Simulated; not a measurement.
# C4N: from a guess to a relaxed structure, part 2 of 3

Aim: relax a trial structure of C4N and see where it ends.

DFT PBE, scalar-relativistic, plane waves, PAW. Earlier steps stand in the parts before.

### Step 4. Rough relaxation on the coarse mesh

The input, input.yaml:

```yaml
crystal:
  lattice:
    - [3.01971371, -3.6213735, 0.0]
    - [3.01971371, 3.6213735, 0.0]
    - [0.0, 0.0, 2.75165993]
  atoms:
    - { symbol: C, position: [0.73274408, 0.26725592, 0.5] }
    - { symbol: C, position: [0.28355747, 0.28355747, 0.0] }
    - { symbol: C, position: [0.71644253, 0.71644253, 0.0] }
    - { symbol: C, position: [0.26725592, 0.73274408, 0.5] }
    - { symbol: "N", position: [0.5, 0.5, 0.5] }
basis:
  ecutwfc: 420
kpoints:
  mp_grid: { grid: [4, 4, 6] }
hamiltonian:
  xc: pbe
scf:
  occupations: { method: gaussian, width: 0.1 }
  lower_state_search: "off"
output:
  forces: true
  stress: true
  eigenvalues: true
relax:
  adjacent_minimum: "off"
  f_tol: 0.04
  max_steps: 70
  cell: { stress_tol: 0.4 }
```

On the command line:

```bash
$ dft run input.yaml --threads 1 --pin off --max-ram 2560MiB --backend cpu --events-out ev --progress --plain --runs-dir out
```

The log of the run:

```text
Warning: RAYON_NUM_THREADS=1 ignored (pool sized by the plan → 1); use --threads N
Engine: dft, x86_64-unknown-linux-gnu
Pseudopotentials: kind: paw
Pseudopotential: C, paw, valence charge 4, recommended cutoff 420 eV (normal), C.paw
Pseudopotential: N, paw, valence charge 5, recommended cutoff 420 eV (normal), N.paw
Functional definition: PBE
  parameter kappa = 0.804
  parameter beta = 0.06672455060314922
  exchange = pbe_x(kappa = kappa, mu = beta*pi^2/3)
  correlation = pbe_c(beta = beta)
Crystal: 5 atoms, lattice volume = 60.182 Å³
Basis set: ecut = 420 eV, 1151 PW (Γ), exchange–correlation on 64×64×40 points (8 copies of the dense FFT grid, shifted against one another)
Bands: 16, of which v1, the nominal top of the filled ones, is band 11 counted from 1 (10 counted from 0)
Symmetry: 8 space group operations
Space group: Cmmm (ITA 65), of the structure as read, at distance tolerance 3.9e-5 Å
k-points: 28 of 96
Non-local potential: C, projectors of the file, l = 0: 2, l = 1: 2, l = 2: 1
Non-local potential: N, projectors of the file, l = 0: 2, l = 1: 2, l = 2: 1
PAW form: soft (Blöchl's): semilocal exchange-correlation on the pseudo side does not see the compensation charge
PAW one-centre angular grid: C, 110 points (default); XC on 64 Gauss nodes
PAW one-centre angular grid: N, 110 points (default); XC on 64 Gauss nodes
Initial density: superposition of atomic densities (neutral atoms: chi_scale 0, normalization atom), corrected by the library's trained network
Initial wavefunctions: pseudopotential atomic-orbital guess
Functional: x = pbe(κ = 0.804, μ = 0.2195149727645171), c = pbe(β = 0.06672455060314922)
SCF iter   1: F=—  HF=-1365.669870 eV  |F-HF|=—  |Δ(HF+E_count)|=         —  Δρ=9.96e-3  dr2=5.04e-2  ethr=1.77e-3  ⟨swp⟩=4.7  Hψ=2040  notcnv=0
preconditioner: auto → Kerker (q_TF=auto, 2.289 Å⁻¹)  [metal: Δε(μ)=0.035 eV  Ē_g=8.416 eV  σ=0.100 eV  W_gap=0.19  n_scr=10 (ndim 8)  ℏωp=21.9 eV  f_vac=0.000  D(μ)=3.17/eV (n_scr^D=30)]
SCF iter   2: F=—  HF=-1365.661554 eV  |F-HF|=—  |Δ(HF+E_count)|=   8.32e-3  Δρ=4.72e-3  dr2=1.05e-2  ethr=2.40e-4  ⟨swp⟩=1.0  Hψ=672  notcnv=0
SCF iter   3: F=—  HF=-1365.659990 eV  |F-HF|=—  |Δ(HF+E_count)|=   1.56e-3  Δρ=1.03e-3  dr2=6.99e-4  ethr=5.00e-5  ⟨swp⟩=1.7  Hψ=561  notcnv=0
SCF iter   4: F=—  HF=-1365.659914 eV  |F-HF|=—  |Δ(HF+E_count)|=   7.67e-5  Δρ=2.92e-4  dr2=3.67e-5  ethr=3.33e-6  ⟨swp⟩=2.4  Hψ=715  notcnv=0
SCF iter   5: F=—  HF=-1365.659933 eV  |F-HF|=—  |Δ(HF+E_count)|=   1.98e-5  Δρ=4.87e-5  dr2=1.16e-6  ethr=1.75e-7  ⟨swp⟩=2.6  Hψ=708  notcnv=0
SCF iter   6: F=-1365.659934 eV  HF=-1365.659934 eV  |F-HF|=2.22e-8  |Δ(HF+E_count)|=   7.82e-7  Δρ=1.14e-5  dr2=7.21e-8  ethr=4.76e-10  ⟨swp⟩=6.1  Hψ=2007  notcnv=0
SCF 1 converged in 6 iterations: F = -1365.659934 eV  dr2 = 7.21e-8
relax step   1: F+E_penalty+E_count = -1365.65993415 eV  Δ(F+E_penalty+E_count) = +0.000e0 eV  max|allowed force component| = 2.254e0 eV/Å  Δτ_max = 0.0000 Å  P = -20.266 GPa  Ω = 60.182 Å³  (6 SCF iters, dr2 threshold 1.00e-7 eV, accepted)
[... from here on, the SCF cycles and remarks between the steps are left out ...]
relax step   2: F+E_penalty+E_count = -1366.48125610 eV  Δ(F+E_penalty+E_count) = -8.213e-1 eV  max|allowed force component| = 1.611e0 eV/Å  Δτ_max = 0.0126 Å  P = -14.207 GPa  Ω = 53.433 Å³  energy of the carried Pulay correction = +1.773e-2 eV  (6 SCF iters, dr2 threshold 5.00e-7 eV, accepted)
relax step   3: F+E_penalty+E_count = -1367.03116312 eV  Δ(F+E_penalty+E_count) = -5.499e-1 eV  max|allowed force component| = 9.098e-1 eV/Å  Δτ_max = 0.0731 Å  P = -1.135 GPa  Ω = 48.111 Å³  energy of the carried Pulay correction = +3.328e-2 eV  (6 SCF iters, dr2 threshold 5.00e-7 eV, accepted)
relax step   4: F+E_penalty+E_count = -1367.21671514 eV  Δ(F+E_penalty+E_count) = -1.856e-1 eV  max|allowed force component| = 2.889e0 eV/Å  Δτ_max = 0.1553 Å  P = +20.632 GPa  Ω = 45.437 Å³  energy of the carried Pulay correction = +4.169e-2 eV  (7 SCF iters, dr2 threshold 5.00e-7 eV, accepted)
relax step   5: F+E_penalty+E_count = -1367.55739327 eV  Δ(F+E_penalty+E_count) = -3.407e-1 eV  max|allowed force component| = 8.387e-1 eV/Å  Δτ_max = 0.0677 Å  P = +5.239 GPa  Ω = 46.018 Å³  energy of the carried Pulay correction = +3.983e-2 eV  (6 SCF iters, dr2 threshold 5.00e-7 eV, accepted)
relax step   6: F+E_penalty+E_count = -1367.80941864 eV  Δ(F+E_penalty+E_count) = -2.520e-1 eV  max|allowed force component| = 3.182e-1 eV/Å  Δτ_max = 0.0861 Å  P = +2.861 GPa  Ω = 46.398 Å³  energy of the carried Pulay correction = +3.862e-2 eV  (7 SCF iters, dr2 threshold 5.00e-7 eV, accepted)
relax step   7: F+E_penalty+E_count = -1367.89054715 eV  Δ(F+E_penalty+E_count) = -8.113e-2 eV  max|allowed force component| = 4.129e-1 eV/Å  Δτ_max = 0.0223 Å  P = +2.934 GPa  Ω = 48.093 Å³  energy of the carried Pulay correction = +3.334e-2 eV  (6 SCF iters, dr2 threshold 5.00e-7 eV, accepted)
relax step   8: F+E_penalty+E_count = -1368.10151980 eV  Δ(F+E_penalty+E_count) = -2.110e-1 eV  max|allowed force component| = 7.644e-1 eV/Å  Δτ_max = 0.0594 Å  P = +4.588 GPa  Ω = 49.690 Å³  energy of the carried Pulay correction = +2.851e-2 eV  (6 SCF iters, dr2 threshold 5.00e-7 eV, accepted)
relax step   9: F+E_penalty+E_count = -1368.29970997 eV  Δ(F+E_penalty+E_count) = -1.982e-1 eV  max|allowed force component| = 1.947e0 eV/Å  Δτ_max = 0.0912 Å  P = +5.185 GPa  Ω = 50.406 Å³  energy of the carried Pulay correction = +2.639e-2 eV  (6 SCF iters, dr2 threshold 5.00e-7 eV, accepted)
relax step  10: F+E_penalty+E_count = -1369.01814818 eV  Δ(F+E_penalty+E_count) = -7.184e-1 eV  max|allowed force component| = 1.134e0 eV/Å  Δτ_max = 0.1733 Å  P = -3.978 GPa  Ω = 49.071 Å³  energy of the carried Pulay correction = +3.037e-2 eV  (7 SCF iters, dr2 threshold 5.00e-7 eV, accepted)
relax step  11: F+E_penalty+E_count = -1370.19364929 eV  Δ(F+E_penalty+E_count) = -1.176e0 eV  max|allowed force component| = 2.704e0 eV/Å  Δτ_max = 0.1310 Å  P = -6.874 GPa  Ω = 46.993 Å³  energy of the carried Pulay correction = +3.675e-2 eV  (7 SCF iters, dr2 threshold 5.00e-7 eV, accepted)
relax step  12: F+E_penalty+E_count = -1371.82949802 eV  Δ(F+E_penalty+E_count) = -1.636e0 eV  max|allowed force component| = 4.545e0 eV/Å  Δτ_max = 0.1357 Å  P = -3.014 GPa  Ω = 44.768 Å³  energy of the carried Pulay correction = +4.386e-2 eV  (7 SCF iters, dr2 threshold 5.00e-7 eV, accepted)
relax step  13: F+E_penalty+E_count = -1374.18104363 eV  Δ(F+E_penalty+E_count) = -2.352e0 eV  max|allowed force component| = 5.682e0 eV/Å  Δτ_max = 0.1361 Å  P = +0.754 GPa  Ω = 43.073 Å³  energy of the carried Pulay correction = +4.949e-2 eV  (6 SCF iters, dr2 threshold 5.00e-7 eV, accepted)
relax step  14: F+E_penalty+E_count = -1375.72317260 eV  Δ(F+E_penalty+E_count) = -1.542e0 eV  max|allowed force component| = 3.002e0 eV/Å  Δτ_max = 0.1947 Å  P = +21.351 GPa  Ω = 41.242 Å³  energy of the carried Pulay correction = +5.578e-2 eV  (6 SCF iters, dr2 threshold 5.00e-7 eV, accepted)
relax step  15: F+E_penalty+E_count = -1375.57061630 eV  Δ(F+E_penalty+E_count) = +1.526e-1 eV  max|allowed force component| = 2.561e0 eV/Å  Δτ_max = 0.1256 Å  P = -16.555 GPa  Ω = 45.188 Å³  energy of the carried Pulay correction = +4.249e-2 eV  (6 SCF iters, dr2 threshold 5.00e-7 eV, rejected (line search))
relax step  16: F+E_penalty+E_count = -1376.09347308 eV  Δ(F+E_penalty+E_count) = -3.703e-1 eV  max|allowed force component| = 1.564e0 eV/Å  Δτ_max = 0.0783 Å  P = -1.156 GPa  Ω = 43.500 Å³  energy of the carried Pulay correction = +4.805e-2 eV  (7 SCF iters, accepted)
relax step  17: F+E_penalty+E_count = -1376.20284692 eV  Δ(F+E_penalty+E_count) = -1.094e-1 eV  max|allowed force component| = 4.717e-1 eV/Å  Δτ_max = 0.0255 Å  P = +0.644 GPa  Ω = 43.770 Å³  energy of the carried Pulay correction = +4.715e-2 eV  (6 SCF iters, dr2 threshold 5.00e-7 eV, accepted)
relax step  18: F+E_penalty+E_count = -1376.22845573 eV  Δ(F+E_penalty+E_count) = -2.561e-2 eV  max|allowed force component| = 4.086e-1 eV/Å  Δτ_max = 0.0334 Å  P = +0.233 GPa  Ω = 44.081 Å³  energy of the carried Pulay correction = +4.612e-2 eV  (6 SCF iters, dr2 threshold 5.00e-7 eV, accepted)
relax step  19: F+E_penalty+E_count = -1376.24153553 eV  Δ(F+E_penalty+E_count) = -1.308e-2 eV  max|allowed force component| = 4.112e-1 eV/Å  Δτ_max = 0.0091 Å  P = +1.356 GPa  Ω = 43.695 Å³  energy of the carried Pulay correction = +4.740e-2 eV  (6 SCF iters, dr2 threshold 5.00e-7 eV, accepted)
relax step  20: F+E_penalty+E_count = -1376.24319736 eV  Δ(F+E_penalty+E_count) = -1.662e-3 eV  max|allowed force component| = 1.016e-1 eV/Å  Δτ_max = 0.0040 Å  P = +0.521 GPa  Ω = 43.949 Å³  energy of the carried Pulay correction = +4.656e-2 eV  (6 SCF iters, dr2 threshold 5.00e-7 eV, accepted)
relax step  21: F+E_penalty+E_count = -1376.24344442 eV  Δ(F+E_penalty+E_count) = -2.471e-4 eV  max|allowed force component| = 1.373e-2 eV/Å  Δτ_max = 0.0016 Å  P = -0.014 GPa  Ω = 43.958 Å³  energy of the carried Pulay correction = +4.653e-2 eV  (6 SCF iters, dr2 threshold 5.00e-7 eV, accepted)
relax step  22: F+E_penalty+E_count = -1376.32108964 eV  Δ(F+E_penalty+E_count) = -7.765e-2 eV  max|allowed force component| = 1.188e-1 eV/Å  Δτ_max = 0.0000 Å  P = +1.483 GPa  Ω = 43.958 Å³  stress off target by 4.63e0 GPa  SCF on the basis re-selected at this cell (its energy is not comparable with the rows above)  (6 SCF iters)
relax step  23: F+E_penalty+E_count = -1376.34598467 eV  Δ(F+E_penalty+E_count) = -2.490e-2 eV  max|allowed force component| = 2.360e-1 eV/Å  Δτ_max = 0.0124 Å  P = +1.231 GPa  Ω = 44.977 Å³  energy of the carried Pulay correction = -4.695e-3 eV  (6 SCF iters, dr2 threshold 5.00e-7 eV, accepted)
relax step  24: F+E_penalty+E_count = -1376.36035059 eV  Δ(F+E_penalty+E_count) = -1.437e-2 eV  max|allowed force component| = 3.706e-2 eV/Å  Δτ_max = 0.0252 Å  P = +0.294 GPa  Ω = 46.918 Å³  energy of the carried Pulay correction = -1.313e-2 eV  (6 SCF iters, dr2 threshold 5.00e-7 eV, accepted)
relax step  25: F+E_penalty+E_count = -1376.35948119 eV  Δ(F+E_penalty+E_count) = +8.694e-4 eV  max|allowed force component| = 2.579e-2 eV/Å  Δτ_max = 0.0053 Å  P = +0.032 GPa  Ω = 47.397 Å³  energy of the carried Pulay correction = -1.519e-2 eV  (6 SCF iters, dr2 threshold 5.00e-7 eV, accepted)
relax step  26: F+E_penalty+E_count = -1376.38929359 eV  Δ(F+E_penalty+E_count) = -2.981e-2 eV  max|allowed force component| = 1.043e-2 eV/Å  Δτ_max = 0.0000 Å  P = +0.791 GPa  Ω = 47.397 Å³  stress off target by 1.70e0 GPa  SCF on the basis re-selected at this cell (its energy is not comparable with the rows above)  (6 SCF iters)
relax step  27: F+E_penalty+E_count = -1376.39294683 eV  Δ(F+E_penalty+E_count) = -3.653e-3 eV  max|allowed force component| = 1.870e-2 eV/Å  Δτ_max = 0.0143 Å  P = +0.476 GPa  Ω = 48.717 Å³  energy of the carried Pulay correction = -6.114e-3 eV  (6 SCF iters, dr2 threshold 5.00e-7 eV, accepted)
relax step  28: F+E_penalty+E_count = -1376.38933590 eV  Δ(F+E_penalty+E_count) = +3.611e-3 eV  max|allowed force component| = 3.857e-2 eV/Å  Δτ_max = 0.0128 Å  P = +0.047 GPa  Ω = 49.954 Å³  energy of the carried Pulay correction = -1.276e-2 eV  (6 SCF iters, dr2 threshold 5.00e-7 eV, accepted)
relax step  29: F+E_penalty+E_count = -1376.38738330 eV  Δ(F+E_penalty+E_count) = +1.953e-3 eV  max|allowed force component| = 6.423e-2 eV/Å  Δτ_max = 0.0027 Å  P = -0.020 GPa  Ω = 50.243 Å³  energy of the carried Pulay correction = -1.453e-2 eV  (5 SCF iters, dr2 threshold 5.00e-7 eV, rejected (line search))
relax step  30: F+E_penalty+E_count = -1376.38884788 eV  Δ(F+E_penalty+E_count) = +4.880e-4 eV  max|allowed force component| = 1.211e-2 eV/Å  Δτ_max = 0.0012 Å  P = -0.018 GPa  Ω = 50.065 Å³  energy of the carried Pulay correction = -1.344e-2 eV  (6 SCF iters, accepted)
relax step  31: F+E_penalty+E_count = -1376.40672898 eV  Δ(F+E_penalty+E_count) = -1.788e-2 eV  max|allowed force component| = 1.762e-2 eV/Å  Δτ_max = 0.0000 Å  P = +0.141 GPa  Ω = 50.065 Å³  stress off target by 5.49e-1 GPa  SCF on the basis re-selected at this cell (its energy is not comparable with the rows above)  (6 SCF iters)
relax step  32: F+E_penalty+E_count = -1376.40529791 eV  Δ(F+E_penalty+E_count) = +1.431e-3 eV  max|allowed force component| = 7.141e-3 eV/Å  Δτ_max = 0.0094 Å  P = +0.061 GPa  Ω = 50.984 Å³  energy of the carried Pulay correction = -4.010e-3 eV  (6 SCF iters, dr2 threshold 5.00e-7 eV, accepted)
relax step  33: F+E_penalty+E_count = -1376.40212677 eV  Δ(F+E_penalty+E_count) = +3.171e-3 eV  max|allowed force component| = 3.530e-2 eV/Å  Δτ_max = 0.0080 Å  P = +0.040 GPa  Ω = 51.782 Å³  energy of the carried Pulay correction = -7.929e-3 eV  (7 SCF iters, accepted)
relax step  34: F+E_penalty+E_count = -1376.41134444 eV  Δ(F+E_penalty+E_count) = -9.218e-3 eV  max|allowed force component| = 3.446e-2 eV/Å  Δτ_max = 0.0000 Å  P = +0.083 GPa  Ω = 51.782 Å³  stress off target by 4.18e-1 GPa  SCF on the basis re-selected at this cell (its energy is not comparable with the rows above)  (6 SCF iters)
relax step  35: F+E_penalty+E_count = -1376.41014117 eV  Δ(F+E_penalty+E_count) = +1.203e-3 eV  max|allowed force component| = 3.885e-3 eV/Å  Δτ_max = 0.0040 Å  P = +0.038 GPa  Ω = 52.236 Å³  energy of the carried Pulay correction = -1.848e-3 eV  (5 SCF iters, dr2 threshold 4.37e-7 eV, accepted)
relax step  36: F+E_penalty+E_count = -1376.40835057 eV  Δ(F+E_penalty+E_count) = +1.791e-3 eV  max|allowed force component| = 5.792e-3 eV/Å  Δτ_max = 0.0044 Å  P = +0.025 GPa  Ω = 52.705 Å³  energy of the carried Pulay correction = -3.869e-3 eV  (7 SCF iters, accepted)
relax step  37: F+E_penalty+E_count = -1376.41249824 eV  Δ(F+E_penalty+E_count) = -4.148e-3 eV  max|allowed force component| = 6.083e-3 eV/Å  Δτ_max = 0.0000 Å  P = +0.039 GPa  Ω = 52.705 Å³  stress off target by 1.02e-1 GPa  SCF on the basis re-selected at this cell (its energy is not comparable with the rows above)  (5 SCF iters)
basis re-selected at this cell: Δ(F+E_penalty+E_count) = -4.148e-3 eV, ΔP = +0.014 GPa vs the last step (what re-selecting the basis moved, of the pressure what is left beyond the Pulay correction that the steps carried, after the strain that the cell walked since its last selection, with what the two solves' SCF thresholds leave and, on support functions, any second-order correction that the steps lacked; it is no measure of the basis error at this ecutwfc). This SCF's stress stands 1.02e-1 GPa from its target on what of the cell is left free (relax.cell.stress_tol is 4.00e-1 GPa) and its largest allowed force component is 6.08e-3 eV/Å (relax.f_tol is 4.00e-2 eV/Å): within both
SCF converged after 5 iterations
Free energy (F): -1376.412498 eV
Harris-Foulkes:  -1376.412498 eV  (|F-HF|=7.46e-11)
Internal energy: -1376.410106 eV  (E = F + TS)
E sigma→0 (E₀):  -1376.411302 eV
Entropy (-TS):   -0.002392 eV (-0.478 meV/atom)
Fermi energy:    4.623875 eV
--- Per-component energies (eV) ---
  E_band       = -88.530819
  E_kinetic    = 476.959901
  E_local      = -1098.102803  (includes V_loc(G=0)·N_el)
  E_nonlocal   = 155.535666
  E_hartree    = 363.384859
  E_xc         = -245.930963
  E_vxc        = -306.035140  (∫ρ·V_xc dr)
  E_paw        = -522.621805  (= ΣΔE_a)
  E_vpaw       = -43.658514  (= ΣTr[D̂ρ^β])
  E_aug_tail   = 0.000129  (compensation charges beyond the density's cutoff)
  E_ewald      = -505.635091
  E_smearing   = -0.002392  (= −TS)
  E_closure    = 0.000000  (closes the sum)
  Σ components = -1376.412498   (vs F -1376.412498, Δ=0.00e0)
--- Forces (eV/Å), atoms counted from 1 ---
  atom   1  C      0.00000000    -0.00291950     0.00000000
  atom   2  C     -0.00608332    -0.00000000    -0.00000000
  atom   3  C      0.00608332     0.00000000     0.00000000
  atom   4  C     -0.00000000     0.00291950    -0.00000000
  atom   5  N     -0.00000000    -0.00000000     0.00000000
  max |Σ_I F_I| component: 1.08e-18 eV/Å
--- Stress (GPa, compression-positive) ---
        0.102203       0.000000       0.000000
        0.000000      -0.022985       0.000000
        0.000000       0.000000       0.038762
  P = ⅓ Tr σ = 0.0393 GPa (0.393 kbar)
--- Band table (eV; the first three rows and the last of 28) ---
  k-point 0: bands = ["-16.8451", "-13.6331", "-11.0952", "-4.3815", "-3.1216", "-0.8983", "0.2263", "0.9607", "1.0787", "3.7061", "5.4534", "5.9289", "9.9710", "11.0811", "11.8160", "12.0743"]
  k-point 1: bands = ["-16.4926", "-13.3269", "-10.8046", "-3.9517", "-3.1242", "-3.1023", "0.3920", "0.6808", "1.5825", "2.3341", "4.4200", "7.6082", "7.8767", "11.4600", "12.2846", "12.4814"]
  k-point 2: bands = ["-15.6344", "-12.5297", "-10.1140", "-6.4692", "-3.2616", "-2.7733", "-1.2784", "0.5942", "2.4346", "2.7899", "3.0053", "4.7799", "8.9777", "9.9693", "12.0349", "12.9383"]
  k-point 27: bands = ["-15.0767", "-11.8678", "-9.6907", "-8.1670", "-3.5589", "-2.2506", "-1.9368", "-0.1162", "1.7345", "3.6985", "3.8015", "4.6062", "7.4502", "11.5585", "11.5803", "11.7222"]
--- Relaxed structure (32 steps of the walk, 30 accepted, 5 SCFs on fresh bases) ---
  F+E_penalty+E_count = -1376.41249824 eV   max|allowed force component| = 6.083e-3 eV/Å   (the final SCF, on the basis selected at the relaxed cell)
  cell:  # Å, volume = 52.7054 Å³
    - [4.314576808744947, -2.384213168317043, 8.254813144864355e-17]
    - [4.314576808744947, 2.384213168317043, -8.254813144864355e-17]
    - [-1.3185155191152354e-33, -6.272326939035848e-17, 2.5617803249890043]
  atoms:
    - { symbol: C, position: [0.7625571989747983, 0.2374428010252017, 0.5] }
    - { symbol: C, position: [0.08084363457493342, 0.08084363457493342, 4.4283555383052567e-35] }
    - { symbol: C, position: [0.9191563654250665, 0.9191563654250665, -1.4708521091894658e-33] }
    - { symbol: C, position: [0.2374428010252017, 0.7625571989747983, 0.5] }
    - { symbol: N, position: [0.5, 0.5, 0.5] }
```

It took 45 s on 1 thread of Intel Xeon Platinum 8488C (Sapphire Rapids), shared host; peak memory 0.39 GiB.

The steps of the relaxation:

```
step  E - E(step 1) (eV/cell)  largest force component (eV/Å)  pressure (GPa)  volume (Å³)
   1                   0.0000                          2.2544          -20.27        60.18
   2                  -0.8213                          1.6114          -14.21        53.43
   3                  -1.3712                          0.9098           -1.13        48.11
   4                  -1.5568                          2.8888           20.63        45.44
   5                  -1.8975                          0.8387            5.24        46.02
   6                  -2.1495                          0.3182            2.86        46.40
   7                  -2.2306                          0.4129            2.93        48.09
   8                  -2.4416                          0.7644            4.59        49.69
   9                  -2.6398                          1.9472            5.18        50.41
  10                  -3.3582                          1.1341           -3.98        49.07
  11                  -4.5337                          2.7044           -6.87        46.99
  12                  -6.1696                          4.5452           -3.01        44.77
  13                  -8.5211                          5.6816            0.75        43.07
  14                 -10.0632                          3.0016           21.35        41.24
  15                  -9.9107                          2.5607          -16.56        45.19
  16                 -10.4335                          1.5638           -1.16        43.50
  17                 -10.5429                          0.4717            0.64        43.77
  18                 -10.5685                          0.4086            0.23        44.08
  19                 -10.5816                          0.4112            1.36        43.69
  20                 -10.5833                          0.1016            0.52        43.95
  21                 -10.5835                          0.0137           -0.01        43.96
  22                 -10.6612                          0.1188            1.48        43.96
  23                 -10.6861                          0.2360            1.23        44.98
  24                 -10.7004                          0.0371            0.29        46.92
  25                 -10.6995                          0.0258            0.03        47.40
  26                 -10.7294                          0.0104            0.79        47.40
  27                 -10.7330                          0.0187            0.48        48.72
  28                 -10.7294                          0.0386            0.05        49.95
  29                 -10.7274                          0.0642           -0.02        50.24
  30                 -10.7289                          0.0121           -0.02        50.07
  31                 -10.7468                          0.0176            0.14        50.07
  32                 -10.7454                          0.0071            0.06        50.98
  33                 -10.7422                          0.0353            0.04        51.78
  34                 -10.7514                          0.0345            0.08        51.78
  35                 -10.7502                          0.0039            0.04        52.24
  36                 -10.7484                          0.0058            0.03        52.71
  37                 -10.7526                          0.0061            0.04        52.71
```

Step 1 is the start. Steps 22, 26, 31, 34, 37 each repeat the geometry before them on a plane-wave basis chosen anew, so the energy can jump there without any move. Steps 15, 29 were tried and not accepted. The walk judges its steps with a correction for the finite basis (Pulay term) that this column leaves out, so accepted steps can climb here and lower ones be refused.

Lengths and angles in the start's conventional setting:

|  | before | after | change |
| --- | --- | --- | --- |
| a (Å) | 6.039 | 8.629 | +42.9 % |
| b (Å) | 7.243 | 4.768 | -34.2 % |
| c (Å) | 2.752 | 2.562 | -6.9 % |
| volume (Å³/atom) | 12.04 | 10.54 | -12.4 % |
| shortest distance (Å) | 1.686 | 1.252 | -25.7 % |
| space group (0.01 Å) | Cmmm | Cmmm | same |

Forces and stress were held to the start's 8 operations: a distortion of lower symmetry was not tested.

(Part 2 of 3 ends here.)
